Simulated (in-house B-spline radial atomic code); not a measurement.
**Ts¹⁷⁺: binding energies from hole states**

Aim: the cost of two holes at once in Ts¹⁷⁺, against the sum of the two single holes.

Program: in-house B-spline radial atomic code version 1. Level of theory: Dirac-Hartree-Fock, average of configuration, Fermi nucleus, basis-set limit. These are calculated values, not measurements, unless marked.

## (1) The system

```
element       : tennessine (Z = 117)
charge        : +17
electrons     : 100
configuration : [Rn] 5f14
Hamiltonian   : Dirac-Coulomb
nucleus       : Fermi, rms radius 6.129 fm
```

The outer shells:

[Rn] 5f14
```
[Rn] core
5f [↑↓][↑↓][↑↓][↑↓][↑↓][↑↓][↑↓]
```

The configuration is taken from the isoelectronic series, and need not be the lowest at this charge.

Settings of the run:

```ini
Z = 117
electrons = 100.0
configuration = [Rn] 5f14
hamiltonian = dirac
method = hf
spin_polarised = False
nucleus = fermi
rms_radius = 6.128898200322215
mass_number = 294
atomic_mass = 294.21084
speed_of_light = 137.035999084
```

From the earlier run of the reference: total energy -53409.111970 hartree. Levels, eight at most:

```tsv
orbital	occupation	energy (eV)	<r> (bohr)
5p3/2	4	-915.38	0.5054
5d3/2	4	-727.82	0.5289
5d5/2	6	-686.33	0.5523
6s1/2	2	-514.32	0.8044
6p1/2	2	-459.65	0.8336
5f5/2	6	-457.43	0.6051
5f7/2	8	-447.79	0.6178
6p3/2	4	-375.78	0.9912
```

Single holes known from earlier runs (ΔSCF): 1s 217539.8 eV, 3d3/2 7875.92 eV, 4p1/2 3718.93 eV, 4f7/2 1545.45 eV, 5p1/2 1204.68 eV, 5p3/2 910.97 eV, 5f5/2 454.37 eV, 5f7/2 444.91 eV.

## (2) The 5f7/2 and 5f5/2 holes

In configurations, a minus sign after the shell means j = l − 1/2 and a plus sign j = l + 1/2; the count of electrons follows.

Changes to the settings of step 1:

```diff
@@ -1,4 +1,4 @@
 Z = 117
-electrons = 100.0
-configuration = [Rn] 5f14
+electrons = 98.0
+configuration = 1s2 2s2 2p6 3s2 3p6 3d10 4s2 4p6 4d10 4f14 5s2 5p6 5d10 5f-5 5f+7 6s2 6p6
 hamiltonian = dirac
```

From the run's result record (rounded, not every field):

```text
{
  "status": "converged",
  "scf [iteration, energy, orbital gradient]": [
    [1, -53269.649251, 4.95],
    [2, -53358.3928397, 1.31],
    [3, -53373.3805947, 0.405],
    [4, -53374.6744258, 0.149],
    [5, -53374.7989329, 0.0428],
    [6, -53374.8167613, 0.0126],
    [7, -53374.8179617, 0.000415],
    [8, -53374.8179627, 4.35e-05],
    [9, -53374.8179627, 6.27e-07]
  ],
  "energy [hartree]": {"total": -53374.8179627, "kinetic": 80513.9842851, "nuclear": -150422.891448, "coulomb": 17254.0115411, "exact_exchange": -719.922340927},
  "breit [hartree]": {"gaunt": 105.9702, "retardation": -10.51559, "frequency_dependence": -3.08592},
  "qed [hartree]": {"uehling": -43.67155, "wichmann_kroll": 2.813076},
  "recoil [hartree]": 0.04424505,
  "orbitals [hartree, bohr; first row names the columns]": [
    ["name", "occ", "eps", "<r>"],
    ["1s1/2", 2.0, -8002.1698, 0.0089872],
    ["2s1/2", 2.0, -1683.9188, 0.036795],
    ["2p1/2", 2.0, -1646.0563, 0.028064],
    ["2p3/2", 4.0, -1130.3865, 0.042392],
    ["3s1/2", 2.0, -471.05652, 0.098363],
    ["3p1/2", 2.0, -451.61074, 0.090401],
    ["3p3/2", 4.0, -325.11456, 0.11586],
    ["3d3/2", 4.0, -293.87929, 0.098611],
    ["3d5/2", 6.0, -273.71128, 0.10533],
    ["4s1/2", 2.0, -150.13407, 0.21126],
    ["4p1/2", 2.0, -140.27954, 0.20623],
    ["4p3/2", 4.0, -103.35327, 0.2512],
    ["4d3/2", 4.0, -87.837174, 0.24225],
    ["4d5/2", 6.0, -82.163072, 0.25388],
    ["4f5/2", 6.0, -61.938803, 0.23295],
    ["4f7/2", 8.0, -60.270407, 0.23831],
    ["5s1/2", 2.0, -51.866908, 0.4155],
    ["5p1/2", 2.0, -47.212328, 0.41997],
    ["5p3/2", 4.0, -36.242305, 0.50245],
    ["5d3/2", 4.0, -29.266158, 0.52436],
    ["5d5/2", 6.0, -27.734566, 0.54692],
    ["5f5/2", 5.0, -19.300626, 0.59286],
    ["5f7/2", 7.0, -18.937462, 0.60462],
    ["6s1/2", 2.0, -21.099359, 0.79001],
    ["6p1/2", 2.0, -19.03505, 0.81641],
    ["6p3/2", 4.0, -15.754435, 0.96349]
  ],
  "sum_r [bohr^k]": {"-1": 1287.096, "1": 33.14394, "2": 19.43858},
  "energy_minus_base [hartree]": 34.2940076
}
```

Run time: 1.8 s. Hardware: 1 thread, shared host.

energy_minus_base is the energy less that of the reference run.

## (3) The 4f7/2 and 5p3/2 holes

Settings of the run:

```ini
Z = 117
electrons = 98.0
configuration = 1s2 2s2 2p6 3s2 3p6 3d10 4s2 4p6 4d10 4f-6 4f+7 5s2 5p-2 5p+3 5d10 5f14 6s2 6p6
hamiltonian = dirac
method = hf
spin_polarised = False
nucleus = fermi
rms_radius = 6.128898200322215
mass_number = 294
atomic_mass = 294.21084
speed_of_light = 137.035999084
```

Main fields:

```text
{
  "status": "converged",
  "scf [iteration, energy, orbital gradient]": [
    [1, -53193.5899409, 4.94],
    [2, -53295.0416001, 1.93],
    [3, -53315.3693632, 0.547],
    [4, -53317.0597359, 0.166],
    [5, -53317.2055551, 0.0626],
    [6, -53317.2302926, 0.0126],
    [7, -53317.2314712, 0.000383],
    [8, -53317.2314721, 4.9e-05],
    [9, -53317.2314721, 7.37e-07]
  ],
  "energy [hartree]": {"total": -53317.2314721, "kinetic": 80461.2645506, "nuclear": -150216.099613, "coulomb": 17152.3414434, "exact_exchange": -714.737853305},
  "breit [hartree]": {"gaunt": 105.8795, "retardation": -10.50017, "frequency_dependence": -3.073531},
  "qed [hartree]": {"uehling": -43.67849, "wichmann_kroll": 2.813474},
  "recoil [hartree]": 0.04423817,
  "orbitals [hartree, bohr; first row names the columns]": [
    ["name", "occ", "eps", "<r>"],
    ["1s1/2", 2.0, -8003.9642, 0.0089872],
    ["2s1/2", 2.0, -1685.67, 0.036795],
    ["2p1/2", 2.0, -1647.832, 0.028064],
    ["2p3/2", 4.0, -1132.1231, 0.042392],
    ["3s1/2", 2.0, -472.75192, 0.098353],
    ["3p1/2", 2.0, -453.34732, 0.090394],
    ["3p3/2", 4.0, -326.74783, 0.11582],
    ["3d3/2", 4.0, -295.62484, 0.098594],
    ["3d5/2", 6.0, -275.34237, 0.10527],
    ["4s1/2", 2.0, -151.44666, 0.21092],
    ["4p1/2", 2.0, -141.67005, 0.20583],
    ["4p3/2", 4.0, -104.44714, 0.25074],
    ["4d3/2", 4.0, -89.073807, 0.24136],
    ["4d5/2", 6.0, -83.213982, 0.25294],
    ["4f5/2", 6.0, -63.277555, 0.2313],
    ["4f7/2", 7.0, -61.520556, 0.23816],
    ["5s1/2", 2.0, -52.33925, 0.41305],
    ["5p1/2", 2.0, -47.794445, 0.41745],
    ["5p3/2", 3.0, -36.65424, 0.50145],
    ["5d3/2", 4.0, -29.705254, 0.51999],
    ["5d5/2", 6.0, -28.035509, 0.54283],
    ["5f5/2", 6.0, -19.611352, 0.58519],
    ["5f7/2", 8.0, -19.186332, 0.59631],
    ["6s1/2", 2.0, -21.226964, 0.78613],
    ["6p1/2", 2.0, -19.171931, 0.8114],
    ["6p3/2", 4.0, -15.832193, 0.95676]
  ],
  "sum_r [bohr^k]": {"-1": 1285.328, "1": 33.36463, "2": 19.60854},
  "energy_minus_base [hartree]": 91.8804982
}
```

Wall time 1.8 s (1 thread, shared host).

## (4) The 3d3/2 and 5p1/2 holes

Settings of the run:

```ini
Z = 117
electrons = 98.0
configuration = 1s2 2s2 2p6 3s2 3p6 3d-3 3d+6 4s2 4p6 4d10 4f14 5s2 5p-1 5p+4 5d10 5f14 6s2 6p6
hamiltonian = dirac
method = hf
spin_polarised = False
nucleus = fermi
rms_radius = 6.128898200322215
mass_number = 294
atomic_mass = 294.21084
speed_of_light = 137.035999084
```

Main fields:

```text
{
  "status": "converged",
  "scf [iteration, energy, orbital gradient]": [
    [1, -52944.7918784, 4.95],
    [2, -53048.3159317, 2.25],
    [3, -53071.4203974, 0.608],
    [4, -53073.2902189, 0.196],
    [5, -53073.4417246, 0.0645],
    [6, -53073.4699673, 0.0145],
    [7, -53073.4710225, 0.000483],
    [8, -53073.4710236, 5.54e-05],
    [9, -53073.4710236, 9.38e-07]
  ],
  "energy [hartree]": {"total": -53073.4710236, "kinetic": 80147.6703337, "nuclear": -149526.512218, "coulomb": 17011.1650065, "exact_exchange": -705.794145882},
  "breit [hartree]": {"gaunt": 104.7992, "retardation": -10.38524, "frequency_dependence": -3.098381},
  "qed [hartree]": {"uehling": -43.67424, "wichmann_kroll": 2.812889},
  "recoil [hartree]": 0.04489253,
  "orbitals [hartree, bohr; first row names the columns]": [
    ["name", "occ", "eps", "<r>"],
    ["1s1/2", 2.0, -8009.8209, 0.0089871],
    ["2s1/2", 2.0, -1691.03, 0.03678],
    ["2p1/2", 2.0, -1653.1456, 0.028049],
    ["2p3/2", 4.0, -1137.3999, 0.042362],
    ["3s1/2", 2.0, -475.77597, 0.098133],
    ["3p1/2", 2.0, -456.06642, 0.09018],
    ["3p3/2", 4.0, -329.3903, 0.11545],
    ["3d3/2", 3.0, -298.78473, 0.098623],
    ["3d5/2", 6.0, -278.5115, 0.10482],
    ["4s1/2", 2.0, -152.44365, 0.21016],
    ["4p1/2", 2.0, -142.57617, 0.20523],
    ["4p3/2", 4.0, -105.22632, 0.24941],
    ["4d3/2", 4.0, -89.728615, 0.23969],
    ["4d5/2", 6.0, -84.070594, 0.25147],
    ["4f5/2", 6.0, -63.864627, 0.22971],
    ["4f7/2", 8.0, -62.266666, 0.23472],
    ["5s1/2", 2.0, -52.527889, 0.4122],
    ["5p1/2", 1.0, -48.123004, 0.41771],
    ["5p3/2", 4.0, -36.804056, 0.49758],
    ["5d3/2", 4.0, -29.736013, 0.51882],
    ["5d5/2", 6.0, -28.286741, 0.53966],
    ["5f5/2", 6.0, -19.662102, 0.58298],
    ["5f7/2", 8.0, -19.340096, 0.59307],
    ["6s1/2", 2.0, -21.286634, 0.78375],
    ["6p1/2", 2.0, -19.190928, 0.80861],
    ["6p3/2", 4.0, -15.881582, 0.95599]
  ],
  "sum_r [bohr^k]": {"-1": 1279.434, "1": 33.42914, "2": 19.57296},
  "energy_minus_base [hartree]": 335.640947
}
```

Wall time 1.8 s (1 thread, shared host).

## (5) The 4p1/2 and 4f7/2 holes

Settings of the run:

```ini
Z = 117
electrons = 98.0
configuration = 1s2 2s2 2p6 3s2 3p6 3d10 4s2 4p-1 4p+4 4d10 4f-6 4f+7 5s2 5p6 5d10 5f14 6s2 6p6
hamiltonian = dirac
method = hf
spin_polarised = False
nucleus = fermi
rms_radius = 6.128898200322215
mass_number = 294
atomic_mass = 294.21084
speed_of_light = 137.035999084
```

Main fields:

```text
{
  "status": "converged",
  "scf [iteration, energy, orbital gradient]": [
    [1, -53080.1738326, 5.13],
    [2, -53187.3129339, 1.85],
    [3, -53210.8812123, 0.494],
    [4, -53212.7993156, 0.171],
    [5, -53212.954337, 0.0575],
    [6, -53212.9832137, 0.0185],
    [7, -53212.9844533, 0.000511],
    [8, -53212.9844546, 5.49e-05],
    [9, -53212.9844546, 7.02e-07]
  ],
  "energy [hartree]": {"total": -53212.9844546, "kinetic": 80208.0839386, "nuclear": -149767.077032, "coulomb": 17055.1141671, "exact_exchange": -709.105528414},
  "breit [hartree]": {"gaunt": 105.2956, "retardation": -10.45587, "frequency_dependence": -3.11661},
  "qed [hartree]": {"uehling": -43.59862, "wichmann_kroll": 2.807273},
  "recoil [hartree]": 0.04474084,
  "orbitals [hartree, bohr; first row names the columns]": [
    ["name", "occ", "eps", "<r>"],
    ["1s1/2", 2.0, -8007.1348, 0.0089866],
    ["2s1/2", 2.0, -1687.9821, 0.036788],
    ["2p1/2", 2.0, -1650.1003, 0.028062],
    ["2p3/2", 4.0, -1134.3523, 0.042382],
    ["3s1/2", 2.0, -474.543, 0.098303],
    ["3p1/2", 2.0, -454.98691, 0.090435],
    ["3p3/2", 4.0, -328.46383, 0.11572],
    ["3d3/2", 4.0, -297.35916, 0.098501],
    ["3d5/2", 6.0, -277.10015, 0.10519],
    ["4s1/2", 2.0, -152.30824, 0.21051],
    ["4p1/2", 1.0, -143.00859, 0.20598],
    ["4p3/2", 4.0, -105.36899, 0.24973],
    ["4d3/2", 4.0, -89.775038, 0.24062],
    ["4d5/2", 6.0, -84.164712, 0.25183],
    ["4f5/2", 6.0, -64.262933, 0.22988],
    ["4f7/2", 7.0, -62.595889, 0.23658],
    ["5s1/2", 2.0, -52.828604, 0.41161],
    ["5p1/2", 2.0, -48.125201, 0.41534],
    ["5p3/2", 4.0, -36.89738, 0.49677],
    ["5d3/2", 4.0, -29.916728, 0.51686],
    ["5d5/2", 6.0, -28.319819, 0.53901],
    ["5f5/2", 6.0, -19.769138, 0.58005],
    ["5f7/2", 8.0, -19.366241, 0.5907],
    ["6s1/2", 2.0, -21.30598, 0.78316],
    ["6p1/2", 2.0, -19.219214, 0.80904],
    ["6p3/2", 4.0, -15.890805, 0.95559]
  ],
  "sum_r [bohr^k]": {"-1": 1281.488, "1": 33.47254, "2": 19.61479},
  "energy_minus_base [hartree]": 196.127516
}
```

Wall time 1.8 s (1 thread, shared host).

## (6) The 1s and 1s holes

Settings of the run:

```ini
Z = 117
electrons = 98.0
configuration = 2s2 2p6 3s2 3p6 3d10 4s2 4p6 4d10 4f14 5s2 5p6 5d10 5f14 6s2 6p6
hamiltonian = dirac
method = hf
spin_polarised = False
nucleus = fermi
rms_radius = 6.128898200322215
mass_number = 294
atomic_mass = 294.21084
speed_of_light = 137.035999084
```

Main fields:

```text
{
  "status": "converged",
  "scf [iteration, energy, orbital gradient]": [
    [1, -37181.6627695, 3.75],
    [2, -37286.0289352, 1.71],
    [3, -37316.7768447, 0.492],
    [4, -37319.073613, 0.173],
    [5, -37319.2262728, 0.0576],
    [6, -37319.2636554, 0.0065],
    [7, -37319.263786, 0.000442],
    [8, -37319.2637872, 6.47e-05],
    [9, -37319.2637873, 2.5e-06],
    [10, -37319.2637873, 4.56e-08]
  ],
  "energy [hartree]": {"total": -37319.2637873, "kinetic": 51757.8665963, "nuclear": -104662.003195, "coulomb": 16186.5365645, "exact_exchange": -601.663752802},
  "breit [hartree]": {"gaunt": 38.49151, "retardation": -4.153886, "frequency_dependence": -0.2544105},
  "qed [hartree]": {"uehling": -12.7055, "wichmann_kroll": 0.8149875},
  "recoil [hartree]": 0.04285115,
  "orbitals [hartree, bohr; first row names the columns]": [
    ["name", "occ", "eps", "<r>"],
    ["2s1/2", 2.0, -1739.3338, 0.036205],
    ["2p1/2", 2.0, -1725.8975, 0.027239],
    ["2p3/2", 4.0, -1173.6919, 0.041615],
    ["3s1/2", 2.0, -489.05185, 0.096573],
    ["3p1/2", 2.0, -474.6005, 0.087985],
    ["3p3/2", 4.0, -338.89872, 0.11349],
    ["3d3/2", 4.0, -307.45125, 0.096352],
    ["3d5/2", 6.0, -285.59186, 0.10318],
    ["4s1/2", 2.0, -156.181, 0.20701],
    ["4p1/2", 2.0, -147.59002, 0.20064],
    ["4p3/2", 4.0, -107.7821, 0.24554],
    ["4d3/2", 4.0, -91.956816, 0.23617],
    ["4d5/2", 6.0, -85.759767, 0.24792],
    ["4f5/2", 6.0, -64.90779, 0.22664],
    ["4f7/2", 8.0, -63.067659, 0.23205],
    ["5s1/2", 2.0, -53.653283, 0.40641],
    ["5p1/2", 2.0, -49.315748, 0.40805],
    ["5p3/2", 4.0, -37.422592, 0.49068],
    ["5d3/2", 4.0, -30.284307, 0.51074],
    ["5d5/2", 6.0, -28.580147, 0.53372],
    ["5f5/2", 6.0, -19.755779, 0.57781],
    ["5f7/2", 8.0, -19.348116, 0.58999],
    ["6s1/2", 2.0, -21.529821, 0.77535],
    ["6p1/2", 2.0, -19.541321, 0.79662],
    ["6p3/2", 4.0, -16.038057, 0.94656]
  ],
  "sum_r [bohr^k]": {"-1": 894.9696, "1": 33.52073, "2": 19.35055},
  "energy_minus_base [hartree]": 16089.8482
}
```

It took 1.8 s on 1 thread, shared host.

## (7) Binding energies

| two holes | ΔSCF (eV) | less the two single holes (eV) |
| --- | --- | --- |
| 5f7/2 and 5f5/2 | 933.19 | 33.91 |
| 4f7/2 and 5p3/2 | 2500.20 | 43.78 |
| 3d3/2 and 5p1/2 | 9133.26 | 52.66 |
| 4p1/2 and 4f7/2 | 5336.90 | 72.52 |
| 1s and 1s | 437827.1 | 2747.54 |

Two holes cost more than the sum of each, because the second electron leaves a more charged ion. The excess runs from 33.9 eV (5f7/2 and 5f5/2) to 2747.5 eV (1s and 1s); it tends to be largest where both holes are compact. Values are for the free ion, measured from the vacuum level.
